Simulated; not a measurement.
# H on a two-dimensional sheet of Te₂Mo of the 1H type: a probe moved over the surface at fixed height

How does the energy of H on a two-dimensional sheet of Te₂Mo of the 1H type (3 atoms of substrate and one adsorbate in a 1 × 1 cell) change over two coordinates at once? A grid of runs gives the map.

Program: an electronic-structure code. Level of theory: DFT PBE+D3(BJ), scalar-relativistic, plane waves, PAW. These are calculated values, not measurements.

5 further runs of the same task are left out: 5 set aside as unsound or not needed.

### 1 Starting point

The structure is hexagonal, space group P-6m2 (No. 187). The conventional cell has a = 3.505 Å, b = 3.505 Å, c = 20.733 Å, α = 90.00°, β = 90.00°, γ = 120.00°. Mo (site symmetry -6m2) is surrounded by 6 Te at 2.72 Å. Around Te (site symmetry 3m) lie 3 Mo at 2.72 Å.

Coordinates:

```
Mo Te
1.0
     3.50460    0.00000    0.00000
    -1.75230    3.03507    0.00000
     0.00000    0.00000   20.73322
Mo Te
1 2
Direct
  0.00000 0.00000 0.28055
  0.33333 0.66667 0.36816
  0.33333 0.66667 0.19293
```

This is the clean substrate in the cell of the map, relaxed beforehand with the same method.

### 2 The grid

Atoms count from 1 in the order of the input.

H is moved over the surface cell at a fixed height above a rigid substrate; the origin of the map has the adsorbate above Te2; the height is held at 2.50 Å.

- position of H4 along the first surface vector, from above Te2: 6 values from 0.000 to 0.833, periodic
- position of H4 along the second surface vector, from above Te2: 6 values from 0.000 to 0.833, periodic

Nothing else is relaxed. Points are written as (first, second).

The two vectors of the plane (Å): (3.505, 0.000, 0.000); (-1.752, 3.035, 0.000).

Below, 8 of the grid's runs; all are launched alike.

### 3 Point (0/6, 0/6) of the map's two axes

The cell repeats along c, and a dipole correction in the vacuum removes the field between the copies.

File input.yaml:

```yaml
crystal:
  lattice:
    - [3.5045967039, 0.0, 0.0]
    - [-1.7522983519, 3.0350697756, 0.0]
    - [0.0, 0.0, 20.7332153152]
  atoms:
    - { symbol: Mo, position: [0.0, 0.0, 0.2805453746] }
    - { symbol: Te, position: [0.3333333333, 0.6666666667, 0.368163606] }
    - { symbol: Te, position: [0.3333333333, 0.6666666667, 0.1929271432] }
    - { symbol: H, position: [0.3333333333, 0.6666666667, 0.4887430705], spin: 1.0 }
basis:
  ecutwfc: 420
kpoints:
  mp_grid: { grid: [9, 9, 1] }
hamiltonian:
  xc: pbe
  pseudopotentials: { kind: paw, paw: { folder: soft_1 } }
  dispersion: d3bj
scf:
  occupations: { method: gaussian, width: 0.05 }
output:
  forces: true
  eigenvalues: true
  populations: true
magnetization:
  spin_polarized: true
efield:
  axis: 3
  dipole_correction: true
  ramp_width: 0.04
```

Launch:

```bash
> dft run input.yaml --threads 1 --pin off --max-ram 3072MiB --backend cpu --events-out ev --progress --plain --runs-dir out
```

What it wrote:

```text
Warning: RAYON_NUM_THREADS=1 ignored (pool sized by the plan → 1); use --threads N
Engine: dft, aarch64-unknown-linux-gnu
Pseudopotentials: kind: paw
Pseudopotential: Mo, paw, valence charge 14, recommended cutoff 420 eV (normal), <dir>
Pseudopotential: Te, paw, valence charge 16, recommended cutoff 420 eV (normal), <dir>
Pseudopotential: H, paw, valence charge 1, recommended cutoff 420 eV (normal), <dir>
Functional definition: PBE
  parameter kappa = 0.804
  parameter beta = 0.06672455060314922
  exchange = pbe_x(kappa = kappa, mu = beta*pi^2/3)
  correlation = pbe_c(beta = beta)
Crystal: 4 atoms, lattice volume = 220.533 Å³
Basis set: ecut = 420 eV, 4263 PW (Γ), exchange–correlation on 48×48×288 points (8 copies of the dense FFT grid, shifted against one another)
Bands: 29, of which v1, the nominal top of the filled ones, is band 24 counted from 1 (23 counted from 0)
Symmetry: 6 space group operations
k-points: 12 of 81 (time reversal used)
Non-local potential: Mo, projectors of the file, l = 0: 3, l = 1: 2, l = 2: 2, l = 3: 1
Non-local potential: Te, projectors of the file, l = 0: 2, l = 1: 2, l = 2: 2, l = 3: 1
Non-local potential: H, projectors of the file, l = 0: 2, l = 1: 1
PAW form: soft (Blöchl's): semilocal exchange-correlation on the pseudo side does not see the compensation charge
PAW one-centre angular grid: Mo, 590 points (default); XC on 64 Gauss nodes
PAW one-centre angular grid: Te, 590 points (default); XC on 64 Gauss nodes
PAW one-centre angular grid: H, 110 points (default); XC on 64 Gauss nodes
Initial density: superposition of atomic densities (neutral atoms: chi_scale 0, normalization atom)
Starting moments: Σ|m| = 1 μB on 1 of 4 sites
Initial wavefunctions: pseudopotential atomic-orbital guess
Functional: x = pbe(κ = 0.804, μ = 0.2195149727645171), c = pbe(β = 0.06672455060314922)
SCF iter   1: F=—  HF=-18932.441870 eV  |F-HF|=—  |Δ(HF+E_count)|=         —  Δρ=1.49e-2 (↑1.41e-2 ↓1.49e-2)  dr2=2.44e0  dr2_m=7.59e-3  M=1.000 μB ∫|m|=1.014 μB  β_m=0.30  ethr=3.10e-3  p=-0.000 e·Å  D=-1.35e-6 V/Å  ΔV_dip=0.00 eV  dr2_dipole=1.16e-2  V_vac-E_F(+/−)=5.01/5.01 eV  ⟨swp⟩=10.3  Hψ=3842  notcnv=0
efield: sawtooth ramp at fractional position 0.8208 (placed from the atoms, in the widest stretch of the axis that holds none; the zero of the levels goes with the place), width 0.0400; the density the first Hamiltonian is built on has a dipole p = -0.000 e·Å; the dipole correction subtracts the counter field D = -1.35e-6 V/Å, which shifts the + side's vacuum level by +0.00 eV against the − side's; the planar-averaged density in the ramp window peaks in size at 1.9e-6 e/Å³
preconditioner: auto → Resta (q_TF=auto, 2.109 Å⁻¹)  ε∞=3.1  [insulator: Δε(μ)=1.181 eV  Ē_g=7.552 eV  σ=0.050 eV  W_gap=1.00  n_scr=30 (ndim 8)  ℏωp=10.9 eV  f_vac=0.579  D(μ)=0.00/eV (n_scr^D=0)  ε∞_Penn≈3.1  vacuum switching on, ρ_ref=4.1e-3 e/Å³]
spin=Collinear: Resta preconditioning applied to the charge; magnetization (m = ρ↑ − ρ↓) channel mixes plain (no charge-response kernel on spin).
SCF iter   2: F=—  HF=-18932.021872 eV  |F-HF|=—  |Δ(HF+E_count)|=   4.20e-1  Δρ=7.01e-3 (↑6.76e-3 ↓7.01e-3)  dr2=8.91e-1  dr2_m=3.96e-3  M=1.000 μB ∫|m|=1.019 μB  β_m=0.30  ethr=3.10e-3  p=-0.018 e·Å  D=-1.51e-2 V/Å  ΔV_dip=0.31 eV  dr2_dipole=2.77e-4  V_vac-E_F(+/−)=5.45/5.14 eV  ⟨swp⟩=2.6  Hψ=1149  notcnv=0  defer=24  κ⁻¹=1.0e0(r=1)
SCF iter   3: F=—  HF=-18931.910715 eV  |F-HF|=—  |Δ(HF+E_count)|=   1.11e-1  Δρ=5.65e-3 (↑5.21e-3 ↓5.65e-3)  dr2=3.21e-1  dr2_m=2.46e-3  M=1.000 μB ∫|m|=1.022 μB  β_m=0.30  ethr=1.90e-3  p=-0.022 e·Å  D=-1.82e-2 V/Å  ΔV_dip=0.38 eV  dr2_dipole=5.31e-3  V_vac-E_F(+/−)=5.19/4.81 eV  ⟨swp⟩=2.1  Hψ=784  notcnv=0  defer=27  κ⁻¹=8.5e-2(r=2)
SCF iter   4: F=—  HF=-18931.846019 eV  |F-HF|=—  |Δ(HF+E_count)|=   6.47e-2  Δρ=2.15e-3 (↑2.04e-3 ↓2.15e-3)  dr2=3.06e-2  dr2_m=1.63e-3  M=1.000 μB ∫|m|=1.024 μB  β_m=0.30  ethr=6.83e-4  p=-0.050 e·Å  D=-4.09e-2 V/Å  ΔV_dip=0.85 eV  dr2_dipole=9.32e-5  V_vac-E_F(+/−)=5.19/4.34 eV  ⟨swp⟩=3.0  Hψ=1059  notcnv=0  defer=27  κ⁻¹=9.1e-3(r=3)
SCF iter   5: F=—  HF=-18931.847026 eV  |F-HF|=—  |Δ(HF+E_count)|=   1.01e-3  Δρ=1.52e-3 (↑1.40e-3 ↓1.52e-3)  dr2=1.32e-2  dr2_m=9.91e-4  M=1.000 μB ∫|m|=1.027 μB  β_m=0.30  ethr=6.52e-5  p=-0.049 e·Å  D=-4.02e-2 V/Å  ΔV_dip=0.83 eV  dr2_dipole=1.27e-3  V_vac-E_F(+/−)=5.20/4.37 eV  ⟨swp⟩=1.9  Hψ=897  notcnv=0  defer=27  κ⁻¹=3.1e-3(r=4)
SCF iter   6: F=—  HF=-18931.848300 eV  |F-HF|=—  |Δ(HF+E_count)|=   1.27e-3  Δρ=6.99e-4 (↑6.99e-4 ↓6.49e-4)  dr2=1.57e-3  dr2_m=6.54e-4  M=1.000 μB ∫|m|=1.030 μB  β_m=0.30  ethr=2.80e-5  p=-0.060 e·Å  D=-4.90e-2 V/Å  ΔV_dip=1.02 eV  dr2_dipole=3.23e-6  V_vac-E_F(+/−)=5.29/4.27 eV  ⟨swp⟩=2.8  Hψ=1236  notcnv=0  defer=27  κ⁻¹=1.0e-4(r=5)
SCF iter   7: F=—  HF=-18931.849517 eV  |F-HF|=—  |Δ(HF+E_count)|=   1.22e-3  Δρ=5.83e-4 (↑5.83e-4 ↓4.60e-4)  dr2=8.19e-4  dr2_m=4.34e-4  M=1.000 μB ∫|m|=1.032 μB  β_m=0.30  ethr=3.34e-6  p=-0.063 e·Å  D=-5.14e-2 V/Å  ΔV_dip=1.07 eV  dr2_dipole=8.38e-6  V_vac-E_F(+/−)=5.28/4.21 eV  ⟨swp⟩=2.4  Hψ=1069  notcnv=0  defer=27  κ⁻¹=1.5e-5(r=6)
SCF iter   8: F=—  HF=-18931.850125 eV  |F-HF|=—  |Δ(HF+E_count)|=   6.08e-4  Δρ=3.85e-4 (↑3.28e-4 ↓3.85e-4)  dr2=3.94e-4  dr2_m=2.33e-4  M=1.000 μB ∫|m|=1.034 μB  β_m=0.30  ethr=1.74e-6  p=-0.064 e·Å  D=-5.23e-2 V/Å  ΔV_dip=1.08 eV  dr2_dipole=1.75e-5  V_vac-E_F(+/−)=5.31/4.22 eV  ⟨swp⟩=2.2  Hψ=1275  notcnv=0  defer=27  κ⁻¹=1.4e-6(r=7)
SCF iter   9: F=—  HF=-18931.850299 eV  |F-HF|=—  |Δ(HF+E_count)|=   1.75e-4  Δρ=2.94e-4 (↑2.53e-4 ↓2.94e-4)  dr2=6.53e-5  dr2_m=1.45e-4  M=1.000 μB ∫|m|=1.036 μB  β_m=1.20  ethr=8.39e-7  p=-0.066 e·Å  D=-5.41e-2 V/Å  ΔV_dip=1.12 eV  dr2_dipole=4.80e-7  V_vac-E_F(+/−)=5.32/4.20 eV  ⟨swp⟩=2.0  Hψ=866  notcnv=0  defer=27
Mixer restart at iter 9: flushing history
spin-set hold released at iteration 9 (site moments contracting): the magnetisation degrees of freedom join the quasi-Newton model from the next iteration; the mixer history was flushed
SCF iter  10: F=—  HF=-18931.850689 eV  |F-HF|=—  |Δ(HF+E_count)|=   3.90e-4  Δρ=8.37e-5 (↑4.20e-5 ↓8.37e-5)  dr2=8.47e-5  dr2_m=3.76e-6  M=1.000 μB ∫|m|=1.041 μB  β_m=1.20  ethr=1.39e-7  p=-0.066 e·Å  D=-5.41e-2 V/Å  ΔV_dip=1.12 eV  dr2_dipole=2.80e-5  V_vac-E_F(+/−)=5.32/4.20 eV  ⟨swp⟩=3.0  Hψ=1287  notcnv=0  defer=27  κ⁻¹=1.0e0(r=1)
density mixer auto → broyden: gapped, with many states about μ (density of states about μ 0.40 of a free-electron gas's, 30 screened modes)
SCF iter  11: F=—  HF=-18931.850695 eV  |F-HF|=—  |Δ(HF+E_count)|=   5.75e-6  Δρ=5.02e-5 (↑3.78e-5 ↓5.02e-5)  dr2=4.60e-5  dr2_m=1.16e-6  M=1.000 μB ∫|m|=1.042 μB  β_m=1.20  ethr=1.39e-7  p=-0.066 e·Å  D=-5.45e-2 V/Å  ΔV_dip=1.13 eV  dr2_dipole=5.57e-6  V_vac-E_F(+/−)=5.33/4.20 eV  ⟨swp⟩=1.8  Hψ=705  notcnv=0  defer=27  κ⁻¹=8.3e-2(r=2)
SCF iter  12: F=—  HF=-18931.850700 eV  |F-HF|=—  |Δ(HF+E_count)|=   5.11e-6  Δρ=2.87e-5 (↑2.47e-5 ↓2.87e-5)  dr2=2.10e-5  dr2_m=1.61e-7  M=1.000 μB ∫|m|=1.043 μB  β_m=1.20  ethr=9.79e-8  p=-0.067 e·Å  D=-5.48e-2 V/Å  ΔV_dip=1.14 eV  dr2_dipole=4.67e-6  V_vac-E_F(+/−)=5.34/4.20 eV  ⟨swp⟩=1.7  Hψ=710  notcnv=0  defer=27  κ⁻¹=2.6e-2(r=3)
SCF iter  13: F=—  HF=-18931.850707 eV  |F-HF|=—  |Δ(HF+E_count)|=   7.19e-6  Δρ=1.42e-5 (↑1.29e-5 ↓1.42e-5)  dr2=1.60e-6  dr2_m=8.41e-9  M=1.000 μB ∫|m|=1.044 μB  β_m=1.20  ethr=4.48e-8  p=-0.068 e·Å  D=-5.55e-2 V/Å  ΔV_dip=1.15 eV  dr2_dipole=3.25e-9  V_vac-E_F(+/−)=5.35/4.20 eV  ⟨swp⟩=2.0  Hψ=857  notcnv=0  defer=27  κ⁻¹=6.5e-4(r=4)
SCF iter  14: F=—  HF=-18931.850709 eV  |F-HF|=—  |Δ(HF+E_count)|=   1.56e-6  Δρ=7.26e-6 (↑6.80e-6 ↓7.26e-6)  dr2=4.87e-7  dr2_m=1.49e-8  M=1.000 μB ∫|m|=1.044 μB  β_m=1.20  ethr=3.41e-9  p=-0.068 e·Å  D=-5.55e-2 V/Å  ΔV_dip=1.15 eV  dr2_dipole=5.76e-8  V_vac-E_F(+/−)=5.35/4.20 eV  ⟨swp⟩=2.0  Hψ=881  notcnv=0  defer=27  κ⁻¹=5.7e-4(r=5)
SCF iter  15: F=—  HF=-18931.850709 eV  |F-HF|=—  |Δ(HF+E_count)|=   5.38e-7  Δρ=2.31e-6 (↑2.31e-6 ↓2.25e-6)  dr2=5.59e-8  dr2_m=1.28e-9  M=1.000 μB ∫|m|=1.044 μB  β_m=1.20  ethr=2.13e-10  p=-0.068 e·Å  D=-5.55e-2 V/Å  ΔV_dip=1.15 eV  dr2_dipole=2.18e-9  V_vac-E_F(+/−)=5.35/4.20 eV  ⟨swp⟩=12.3  Hψ=3647  notcnv=0  κ⁻¹=1.2e-4(r=6)
SCF iter  16: F=-18931.850709 eV  HF=-18931.850709 eV  |F-HF|=3.52e-8  |Δ(HF+E_count)|=   8.04e-9  Δρ=1.41e-6 (↑1.37e-6 ↓1.41e-6)  dr2=1.55e-8  dr2_m=8.51e-11  M=1.000 μB ∫|m|=1.044 μB  ethr=1.19e-10  p=-0.068 e·Å  D=-5.55e-2 V/Å  ΔV_dip=1.15 eV  dr2_dipole=1.68e-11  V_vac-E_F(+/−)=5.35/4.20 eV  ⟨swp⟩=4.1  Hψ=2095  notcnv=0
SCF 1 converged in 16 iterations: F = -18931.850709 eV  dr2 = 1.55e-8
this state was not tested for a lower state beside it, because the mixer in use, unlike msr1, does not test its closes by its own steps (another_mixer; see scf.mixing.algorithm and scf.lower_state_search)
SCF converged after 16 iterations
Magnetization: 1.0000 μB (24.0000 up, 23.0000 down)
Absolute magnetization: 1.0429 μB (∫|ρ↑−ρ↓|, with the PAW one-centre terms)
Spin contamination: 0.0074 ħ² per cell (⟨S²⟩ above its minimum at these occupations)
Per-site moments (μB) at R_I (Å): [(0.10830480787860093, 1.121676125516333), (0.049251634458672776, 1.0312500000288813), (-0.0028268983704701307, 1.1216761255163332), (0.6499914464367373, 1.0312500000288813)]
Free energy (F): -18931.850709 eV
Harris-Foulkes:  -18931.850709 eV  (|F-HF|=3.52e-8)
Internal energy: -18931.850709 eV  (E = F + TS)
E sigma→0 (E₀):  -18931.850709 eV
Fermi energy:    1.317948 eV
Dipole field:    D = -0.055544 V/Å  (p = -0.067693 e·Å, saw-weighted, corrected)
Work function:   Φ+ = 5.3476 eV   Φ− = 4.1960 eV
Levels:          The Fermi level and band energies are counted from a zero that moves with the ramp; work functions are not
--- Per-component energies (eV) ---
  E_band       = -1108.852771
  E_kinetic    = 779.733022
  E_local      = -37389.760741  (includes V_loc(G=0)·N_el)
  E_nonlocal   = 282.983582
  E_hartree    = 18304.666246
  E_xc         = -428.943508
  E_vxc        = -433.641554  (∫ρ·V_xc dr)
  E_paw        = -12556.348730  (= ΣΔE_a)
  E_vpaw       = -954.478817  (= ΣTr[D̂ρ^β])
  E_aug_tail   = -0.000516  (compensation charges beyond the density's cutoff)
  E_efield     = 0.001880  (sawtooth field / dipole correction)
  E_vefield    = -3.019664  (∫n·V_field dr)
  E_ewald      = 12077.102072
  E_disp       = -1.284016  (pairwise vdW)
  E_smearing   = -0.000000  (= −TS)
  E_closure    = 0.000000  (closes the sum)
  Σ components = -18931.850709   (vs F -18931.850709, Δ=0.00e0)
--- Forces (eV/Å), atoms counted from 1 ---
  atom   1  Mo     0.00000000     0.00000000    -0.00520454
  atom   2  Te     0.00000000    -0.00000000     0.13789934
  atom   3  Te     0.00000000    -0.00000000     0.01169297
  atom   4  H     -0.00000000     0.00000000    -0.14438822
  max |Σ_I F_I| component: 4.50e-7 eV/Å
--- Band table (eV; the first three rows and the last of 24) ---
  k-point 0 ↑: bands = ["-60.0004", "-35.9323", "-35.9323", "-35.8875", "-35.8875", "-35.8722", "-35.8540", "-35.8540", "-35.7835", "-35.7835", "-35.7613", "-34.1816", "-34.0083", "-34.0083", "-12.0738", "-11.1513", "-4.6083", "-2.4347", "-0.9582", "-0.9582", "-0.4530", "-0.1877", "-0.1877", "0.7517", "3.8261", "3.8261", "4.1117", "4.1117", "4.9745"]
  k-point 1 ↑: bands = ["-59.9993", "-35.9327", "-35.9297", "-35.8887", "-35.8880", "-35.8710", "-35.8550", "-35.8513", "-35.7856", "-35.7842", "-35.7600", "-34.1733", "-34.0253", "-34.0115", "-11.8995", "-11.0281", "-4.4287", "-2.3974", "-1.3417", "-0.8368", "-0.8145", "-0.4085", "-0.0298", "0.8044", "3.2116", "3.2683", "3.7396", "3.9650", "5.2105"]
  k-point 2 ↑: bands = ["-59.9964", "-35.9343", "-35.9232", "-35.8924", "-35.8891", "-35.8683", "-35.8564", "-35.8443", "-35.7903", "-35.7858", "-35.7569", "-34.1524", "-34.0682", "-34.0195", "-11.4064", "-10.6807", "-3.9727", "-2.5023", "-2.2469", "-1.4082", "-0.8896", "-0.4244", "-0.2008", "0.5579", "2.3454", "2.9672", "3.0377", "4.1790", "5.7699"]
  k-point 11 ↓: bands = ["-59.9129", "-35.9134", "-35.8989", "-35.8807", "-35.8752", "-35.8467", "-35.8452", "-35.8393", "-35.7956", "-35.7920", "-35.7507", "-34.0385", "-34.0259", "-33.9979", "-9.6479", "-9.4631", "-3.8994", "-3.7642", "-3.1891", "-2.3708", "-2.3598", "-1.2692", "0.7201", "1.8974", "2.5254", "2.7100", "3.9026", "5.4542", "5.7894"]
--- Löwdin populations: 4 sites ---
  site symbol       q [e]    m [muB]
     0     Mo     14.1021     0.1327
     1     Te     15.7665     0.0509
     2     Te     15.8507    -0.0053
     3      H      1.0715     0.8116
  spilling = 0.004452 (of n_electrons = 47.000000)
```

Run time: 19 s. Hardware: 1 thread of Arm Neoverse V2, shared host; peak memory 0.45 GiB.

From the log: gap on the mesh 1.03 eV; ionisation potential 5.86 eV (top face), 4.71 eV (bottom face); electron affinity 4.83 eV (top face), 3.68 eV (bottom face); dipole along +c -0.068 e·Å per cell.

### 4 The run at (0/6, 2/6) of the map's two axes

Changes to input.yaml since step 3:

```diff
@@ -9,3 +9,3 @@
     - { symbol: Te, position: [0.3333333333, 0.6666666667, 0.1929271432] }
-    - { symbol: H, position: [0.3333333333, 0.6666666667, 0.4887430705], spin: 1.0 }
+    - { symbol: H, position: [0.3333333333, 1.0, 0.4887430705], spin: 1.0 }
 basis:
```

Launch:

```bash
> dft run input.yaml --threads 1 --pin off --max-ram 3072MiB --backend cpu --events-out ev --progress --plain --runs-dir out
```

What it wrote (excerpt; [...] marks lines left out):

```text
Warning: RAYON_NUM_THREADS=1 ignored (pool sized by the plan → 1); use --threads N
[...]
Pseudopotentials: kind: paw
Pseudopotential: Mo, paw, valence charge 14, recommended cutoff 420 eV (normal), <dir>
Pseudopotential: Te, paw, valence charge 16, recommended cutoff 420 eV (normal), <dir>
Pseudopotential: H, paw, valence charge 1, recommended cutoff 420 eV (normal), <dir>
Functional definition: PBE
[...]
Crystal: 4 atoms, lattice volume = 220.533 Å³
[...]
  atom   1  Mo     0.01220850    -0.02399763     0.02185040
  atom   2  Te    -0.00784390     0.02158353     0.11693856
  atom   3  Te    -0.00381441    -0.00102193     0.00034360
  atom   4  H     -0.00054244     0.00342426    -0.13917983
[...]
--- Band table (eV; the first three rows and the last of 82) ---
[...]
--- Löwdin populations: 4 sites ---
  site symbol       q [e]    m [muB]
     0     Mo     14.0954     0.0802
     1     Te     15.7981     0.0268
     2     Te     15.8532     0.0018
     3      H      1.0469     0.8847
  spilling = 0.004391 (of n_electrons = 47.000000)
```

Wall time 51 s (1 thread of Arm Neoverse V2, shared host); peak memory 0.64 GiB.

Read from this run: gap on the mesh 0.94 eV; ionisation potential 5.51 eV (top face), 4.82 eV (bottom face); electron affinity 4.57 eV (top face), 3.88 eV (bottom face); dipole along +c -0.040 e·Å per cell.

### 5 Point (2/6, 4/6) of the map's two axes

Changes to input.yaml since step 4:

```diff
@@ -9,3 +9,3 @@
     - { symbol: Te, position: [0.3333333333, 0.6666666667, 0.1929271432] }
-    - { symbol: H, position: [0.3333333333, 1.0, 0.4887430705], spin: 1.0 }
+    - { symbol: H, position: [0.6666666667, 1.3333333333, 0.4887430705], spin: 1.0 }
 basis:
```

Launch:

```bash
> dft run input.yaml --threads 1 --pin off --max-ram 3072MiB --backend cpu --events-out ev --progress --plain --runs-dir out
```

What it wrote (excerpt; [...] marks lines left out):

```text
[...]
this state was not tested for a lower state beside it, because the mixer in use, unlike msr1, does not test its closes by its own steps (another_mixer; see scf.mixing.algorithm and scf.lower_state_search)
SCF converged after 14 iterations
Magnetization: 1.0000 μB (24.0000 up, 23.0000 down)
Absolute magnetization: 1.0137 μB (∫|ρ↑−ρ↓|, with the PAW one-centre terms)
[...]
  atom   2  Te     0.00000000    -0.00000000     0.09218778
  atom   3  Te     0.00000000    -0.00000000    -0.00665015
  atom   4  H      0.00000000    -0.00000000    -0.12878176
[...]
--- Band table (eV; the first three rows and the last of 24) ---
[...]
--- Löwdin populations: 4 sites ---
  site symbol       q [e]    m [muB]
     0     Mo     14.0926     0.0604
     1     Te     15.8133     0.0155
     2     Te     15.8539     0.0067
     3      H      1.0352     0.9134
  spilling = 0.004362 (of n_electrons = 47.000000)
```

It took 16 s on 1 thread of Arm Neoverse V2, shared host; peak memory 0.46 GiB.

From the log: gap on the mesh 0.97 eV; ionisation potential 5.24 eV (top face), 4.80 eV (bottom face); electron affinity 4.27 eV (top face), 3.83 eV (bottom face); dipole along +c -0.026 e·Å per cell.

[end of part 1 of 3]
